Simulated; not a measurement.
# Alloy of GaP and GaN (2 of 32 P sites exchanged), 64 atoms

How does this alloy cell relax, and what gap do PBEsol and HSE06 give?

Program: an electronic-structure code, PAW, plane waves. These are calculated values, not measurements.

**1. Starting point**

64 atoms (32 Ga, 30 P, 2 N); a = 10.764 Å, b = 10.764 Å, c = 10.764 Å, α = 90.00°, β = 90.00°, γ = 90.00°. All atoms were shaken off their sites by about 0.02 Å along each axis.

Steps to follow: (2) PBEsol cell relaxation at the single k point (¼, ¼, ¼), on 1 × NVIDIA GB300 Max-Q with 8 threads of Arm Neoverse-V2; (3) HSE06 single point at the Γ point alone, on 1 × NVIDIA GB300 Max-Q with 8 threads of Arm Neoverse-V2.

**2. Relaxing cell and atoms with PBEsol**

The input, in.yaml:

```yaml
crystal:
  lattice:
    - [10.764132, 0.000000, 0.000000]
    - [0.000000, 10.764132, 0.000000]
    - [0.000000, 0.000000, 10.764132]
  atoms:
    - { symbol: Ga, position: [0.997202, 0.003524, 0.999710] }
    - { symbol: Ga, position: [0.999452, 0.000600, 0.501576] }
    - { symbol: Ga, position: [0.999878, 0.501898, 0.001099] }
    - { symbol: Ga, position: [0.997137, 0.496429, 0.500486] }
    - { symbol: Ga, position: [0.500835, 0.998865, 0.999183] }
    - { symbol: Ga, position: [0.499303, 0.001987, 0.500663] }
    - { symbol: Ga, position: [0.498615, 0.497965, 0.000361] }
    - { symbol: Ga, position: [0.502631, 0.501371, 0.500815] }
    - { symbol: Ga, position: [0.249219, 0.249979, 0.998379] }
    - { symbol: Ga, position: [0.252136, 0.249325, 0.499113] }
    - { symbol: Ga, position: [0.252693, 0.751371, 0.000118] }
    - { symbol: Ga, position: [0.250324, 0.750092, 0.500398] }
    - { symbol: Ga, position: [0.751781, 0.248425, 0.999828] }
    - { symbol: Ga, position: [0.749079, 0.251195, 0.499432] }
    - { symbol: Ga, position: [0.751390, 0.750433, 0.997986] }
    - { symbol: Ga, position: [0.747755, 0.751503, 0.498265] }
    - { symbol: Ga, position: [0.249736, 0.001971, 0.247052] }
    - { symbol: Ga, position: [0.249689, 0.995698, 0.748392] }
    - { symbol: Ga, position: [0.247369, 0.500571, 0.252137] }
    - { symbol: Ga, position: [0.250599, 0.500852, 0.753877] }
    - { symbol: Ga, position: [0.746057, 0.998112, 0.251366] }
    - { symbol: Ga, position: [0.746979, 0.002246, 0.747232] }
    - { symbol: Ga, position: [0.752373, 0.496852, 0.252264] }
    - { symbol: Ga, position: [0.748064, 0.502833, 0.750264] }
    - { symbol: Ga, position: [0.000226, 0.248551, 0.250845] }
    - { symbol: Ga, position: [0.000769, 0.249219, 0.751401] }
    - { symbol: Ga, position: [0.000442, 0.748400, 0.253631] }
    - { symbol: Ga, position: [0.000482, 0.750876, 0.750041] }
    - { symbol: Ga, position: [0.498733, 0.251488, 0.249764] }
    - { symbol: Ga, position: [0.499727, 0.248063, 0.749488] }
    - { symbol: Ga, position: [0.496725, 0.745336, 0.251000] }
    - { symbol: Ga, position: [0.498149, 0.745846, 0.749642] }
    - { symbol: P, position: [0.120940, 0.124422, 0.124355] }
    - { symbol: P, position: [0.125725, 0.124732, 0.626743] }
    - { symbol: P, position: [0.128151, 0.621731, 0.123050] }
    - { symbol: P, position: [0.125650, 0.626709, 0.622902] }
    - { symbol: P, position: [0.625240, 0.125301, 0.125175] }
    - { symbol: P, position: [0.625884, 0.625083, 0.121652] }
    - { symbol: P, position: [0.626653, 0.623063, 0.621874] }
    - { symbol: P, position: [0.375464, 0.375508, 0.123566] }
    - { symbol: P, position: [0.376207, 0.374286, 0.622908] }
    - { symbol: P, position: [0.375534, 0.874307, 0.122187] }
    - { symbol: P, position: [0.370804, 0.874395, 0.624610] }
    - { symbol: P, position: [0.878038, 0.375708, 0.123321] }
    - { symbol: P, position: [0.875152, 0.378365, 0.621357] }
    - { symbol: P, position: [0.874633, 0.871643, 0.124033] }
    - { symbol: P, position: [0.872786, 0.875593, 0.624453] }
    - { symbol: P, position: [0.373988, 0.124206, 0.373845] }
    - { symbol: P, position: [0.375486, 0.118994, 0.872115] }
    - { symbol: P, position: [0.372395, 0.622821, 0.375918] }
    - { symbol: P, position: [0.372381, 0.626294, 0.876366] }
    - { symbol: P, position: [0.872866, 0.126130, 0.373925] }
    - { symbol: P, position: [0.871257, 0.124776, 0.873258] }
    - { symbol: P, position: [0.874937, 0.627291, 0.374307] }
    - { symbol: P, position: [0.874667, 0.626128, 0.874940] }
    - { symbol: P, position: [0.124214, 0.374682, 0.374418] }
    - { symbol: P, position: [0.125130, 0.376670, 0.875792] }
    - { symbol: P, position: [0.126773, 0.877396, 0.373831] }
    - { symbol: P, position: [0.126598, 0.876076, 0.874947] }
    - { symbol: P, position: [0.623219, 0.375837, 0.372636] }
    - { symbol: P, position: [0.626412, 0.376181, 0.872089] }
    - { symbol: P, position: [0.625459, 0.875097, 0.377428] }
    - { symbol: N, position: [0.624958, 0.127182, 0.623787] }
    - { symbol: N, position: [0.623923, 0.875731, 0.874109] }
  symmetry: { detect: false }
kpoints:
  mp_grid: { grid: [1, 1, 1], shift: [0.25, 0.25, 0.25] }
hamiltonian:
  xc: pbesol
scf:
  occupations: { method: fermi_dirac, width: 0.01 }
relax:
  f_tol: 0.03
  max_steps: 80
  escape_saddle: false
  adjacent_minimum: "off"
  cell: { fix: [shape] }
output:
  forces: true
  eigenvalues: true
  populations: true
```

Command:

```sh
$ dft run in.yaml --threads 8 --pin off --max-ram 118750MiB --runs-dir r --events-out ev --progress --plain --backend cuda --devices 0,
```

The log of this run was not kept. Its report gave:

```tsv
item	value
plane waves	24303
k points	1
bands	352
electrons	576
SCF iterations of the last step	6
free energy (eV)	-142764.9613
E at zero smearing (eV)	-142764.9613
Fermi energy (eV)	7.809
largest force (eV/Å)	0.033 on atom 14
pressure (GPa)	0.00
```

Run time: 7.3 s. Hardware: 1 × NVIDIA GB300 Max-Q with 8 threads of Arm Neoverse-V2, shared host; peak host memory 2 GiB.

Step by step (solves on a freshly chosen basis count as rows, and their energies jump a little):

```tsv
accepted step	energy change (eV)	largest force component (eV/Å)	SCF cycles	pressure (GPa)
1	0.000	2.596	10	0.83
2	-2.561	0.917	7	0.21
3	-3.223	0.131	7	-0.14
4	-3.234	0.024	6	0.00
5	-3.232	0.024	6	0.00
```

Largest shifts, less the median shift:

```tsv
atom	shift (Å)	dx	dy	dz
Ga14	0.353	-0.163	-0.225	0.218
Ga32	0.341	0.194	0.229	0.162
Ga15	0.341	-0.188	0.208	-0.193
Ga30	0.290	0.178	-0.168	-0.156
Ga6	0.289	0.182	0.138	0.177
Ga5	0.287	0.166	-0.148	-0.181
Ga22	0.262	-0.259	-0.025	0.027
P43	0.169	0.148	0.059	0.056
```

|  | before | after | change |
| --- | --- | --- | --- |
| a (Å) | 10.764 | 10.758 | -0.06 % |
| b (Å) | 10.764 | 10.758 | -0.06 % |
| c (Å) | 10.764 | 10.758 | -0.06 % |
| volume (Å³/atom) | 19.488 | 19.453 | -0.18 % |

Bonds in the relaxed cell, counted within a distance cut:

```tsv
pair	count	mean (Å)	spread (Å)	least	most
Ga–N	8	2.053	0.028	2.025	2.093
Ga–P	120	2.350	0.021	2.325	2.415
```

Top filled level 7.097 eV, lowest empty level 8.519 eV: 1.42 eV apart at the single k point (¼, ¼, ¼).

**3. HSE06 single point**

The input, in.yaml:

```yaml
crystal:
  lattice:
    - [10.757797, 0.000000, 0.000000]
    - [0.000000, 10.757797, 0.000000]
    - [0.000000, 0.000000, 10.757797]
  atoms:
    - { symbol: Ga, position: [0.996777, 0.000413, 0.997927] }
    - { symbol: Ga, position: [0.996861, 0.999482, 0.501545] }
    - { symbol: Ga, position: [0.996982, 0.503150, 0.999367] }
    - { symbol: Ga, position: [0.996967, 0.497060, 0.499887] }
    - { symbol: Ga, position: [0.515438, 0.985002, 0.981986] }
    - { symbol: Ga, position: [0.515418, 0.014714, 0.516729] }
    - { symbol: Ga, position: [0.499996, 0.498335, 0.997273] }
    - { symbol: Ga, position: [0.500227, 0.501239, 0.501970] }
    - { symbol: Ga, position: [0.254309, 0.247692, 0.997281] }
    - { symbol: Ga, position: [0.250628, 0.250090, 0.499923] }
    - { symbol: Ga, position: [0.250644, 0.750304, 0.999729] }
    - { symbol: Ga, position: [0.254067, 0.752346, 0.501988] }
    - { symbol: Ga, position: [0.749621, 0.249827, 0.999494] }
    - { symbol: Ga, position: [0.733077, 0.230168, 0.519294] }
    - { symbol: Ga, position: [0.733067, 0.769684, 0.979703] }
    - { symbol: Ga, position: [0.749552, 0.750021, 0.499576] }
    - { symbol: Ga, position: [0.255271, 0.000211, 0.249590] }
    - { symbol: Ga, position: [0.250032, 0.000002, 0.749768] }
    - { symbol: Ga, position: [0.249634, 0.500084, 0.249719] }
    - { symbol: Ga, position: [0.255249, 0.499980, 0.749819] }
    - { symbol: Ga, position: [0.749446, 0.000062, 0.249326] }
    - { symbol: Ga, position: [0.722093, 0.999793, 0.749392] }
    - { symbol: Ga, position: [0.748657, 0.499999, 0.249676] }
    - { symbol: Ga, position: [0.749426, 0.499642, 0.749727] }
    - { symbol: Ga, position: [0.996981, 0.249671, 0.252765] }
    - { symbol: Ga, position: [0.996875, 0.248222, 0.750019] }
    - { symbol: Ga, position: [0.997021, 0.750251, 0.246768] }
    - { symbol: Ga, position: [0.996913, 0.751860, 0.749115] }
    - { symbol: Ga, position: [0.500080, 0.247578, 0.248037] }
    - { symbol: Ga, position: [0.515439, 0.232337, 0.734667] }
    - { symbol: Ga, position: [0.500168, 0.752205, 0.250842] }
    - { symbol: Ga, position: [0.515400, 0.767046, 0.764329] }
    - { symbol: P, position: [0.124800, 0.124821, 0.124788] }
    - { symbol: P, position: [0.124164, 0.124659, 0.624707] }
    - { symbol: P, position: [0.124673, 0.625411, 0.124056] }
    - { symbol: P, position: [0.124827, 0.624539, 0.624922] }
    - { symbol: P, position: [0.623822, 0.119863, 0.119283] }
    - { symbol: P, position: [0.625089, 0.630357, 0.118753] }
    - { symbol: P, position: [0.624438, 0.629943, 0.629598] }
    - { symbol: P, position: [0.375286, 0.374557, 0.124255] }
    - { symbol: P, position: [0.380724, 0.369393, 0.625618] }
    - { symbol: P, position: [0.380715, 0.875954, 0.119052] }
    - { symbol: P, position: [0.383754, 0.879802, 0.629480] }
    - { symbol: P, position: [0.874101, 0.375007, 0.124646] }
    - { symbol: P, position: [0.868535, 0.369243, 0.624312] }
    - { symbol: P, position: [0.868497, 0.874642, 0.118911] }
    - { symbol: P, position: [0.865389, 0.878960, 0.628595] }
    - { symbol: P, position: [0.380643, 0.124250, 0.380174] }
    - { symbol: P, position: [0.383796, 0.120053, 0.869713] }
    - { symbol: P, position: [0.375452, 0.625242, 0.374919] }
    - { symbol: P, position: [0.380611, 0.630511, 0.873904] }
    - { symbol: P, position: [0.868400, 0.124599, 0.380239] }
    - { symbol: P, position: [0.865675, 0.120502, 0.870128] }
    - { symbol: P, position: [0.873977, 0.624783, 0.374422] }
    - { symbol: P, position: [0.868406, 0.630594, 0.874239] }
    - { symbol: P, position: [0.124627, 0.374396, 0.375055] }
    - { symbol: P, position: [0.124808, 0.375186, 0.874461] }
    - { symbol: P, position: [0.124843, 0.875333, 0.374193] }
    - { symbol: P, position: [0.124095, 0.875045, 0.874360] }
    - { symbol: P, position: [0.625051, 0.369190, 0.380025] }
    - { symbol: P, position: [0.623788, 0.369633, 0.869544] }
    - { symbol: P, position: [0.624342, 0.879957, 0.379549] }
    - { symbol: N, position: [0.623742, 0.118321, 0.630606] }
    - { symbol: N, position: [0.623690, 0.881000, 0.867968] }
kpoints:
  mp_grid: { grid: [1, 1, 1] }
hamiltonian:
  xc: hse06
scf:
  occupations: { method: fermi_dirac, width: 0.01 }
output:
  forces: true
  eigenvalues: true
  populations: true
  eigenstates: { kpoints: [[0, 0, 0]], e_range: [-6.0, 6.0], localisation: true }
```

Command:

```sh
$ dft run in.yaml --threads 8 --pin off --max-ram 118750MiB --runs-dir r --events-out ev --progress --plain --backend cuda --devices 0,
```

The log of this run was not kept. Its report gave:

```tsv
item	value
plane waves	24303
k points	1
bands	352
electrons	576
SCF iterations	20
outer exchange loops	2
free energy (eV)	-144548.0348
E at zero smearing (eV)	-144548.0348
Fermi energy (eV)	7.815
largest force (eV/Å)	0.067 on atom 61
```

Run time: 29 s. Hardware: 1 × NVIDIA GB300 Max-Q with 8 threads of Arm Neoverse-V2, shared host; peak host memory 4.5 GiB.

Top filled level 6.975 eV, lowest empty level 8.655 eV: 1.68 eV apart at the Γ point alone.

Frontier states and how far they spread:

```tsv
level (eV)	spin	filling	atoms sharing it	main element	its share	largest atom
-0.05	both	2.00	48.7	P	0.74	–
-0.03	both	2.00	46.2	P	0.74	–
0.00	both	2.00	46.9	P	0.75	–
1.68	both	0.00	32.8	Ga	0.56	–
2.04	both	0.00	47.8	Ga	0.55	–
2.21	both	0.00	59.4	Ga	0.62	–
```

The largest force by HSE06 is only 0.07 eV/Å (on P61), so the positions lie close to this level's own in this cell.

**4. Results**

| level | time | k points | top filled to lowest empty (eV) |
| --- | --- | --- | --- |
| PBEsol, relaxation | 7.3 s (GPU) | (¼, ¼, ¼) | 1.42 |
| HSE06 | 29 s (GPU) | Γ | 1.68 |

| quantity | value |
| --- | --- |
| relaxation | 5 recorded steps, 3.23 eV gained |
| largest shift | 0.35 Å (Ga14) |
| relaxed cell | a = 10.758 Å, b = 10.758 Å, c = 10.758 Å, α = 90.00°, β = 90.00°, γ = 90.00° |
| mean bonds | Ga–N 2.053, Ga–P 2.350 Å |

**In words.** The relaxation lowers the energy by 3.23 eV; the largest shift is 0.35 Å (Ga14), while the volume changes by -0.2 %. The mean lengths of the listed bonds run from Ga–N 2.05 Å to Ga–P 2.35 Å. The relaxation ran on other k points, so part of any difference from the later rows can come from the mesh. With one k point the spacing samples only the states that fold onto it, so it can exceed the gap over the zone.
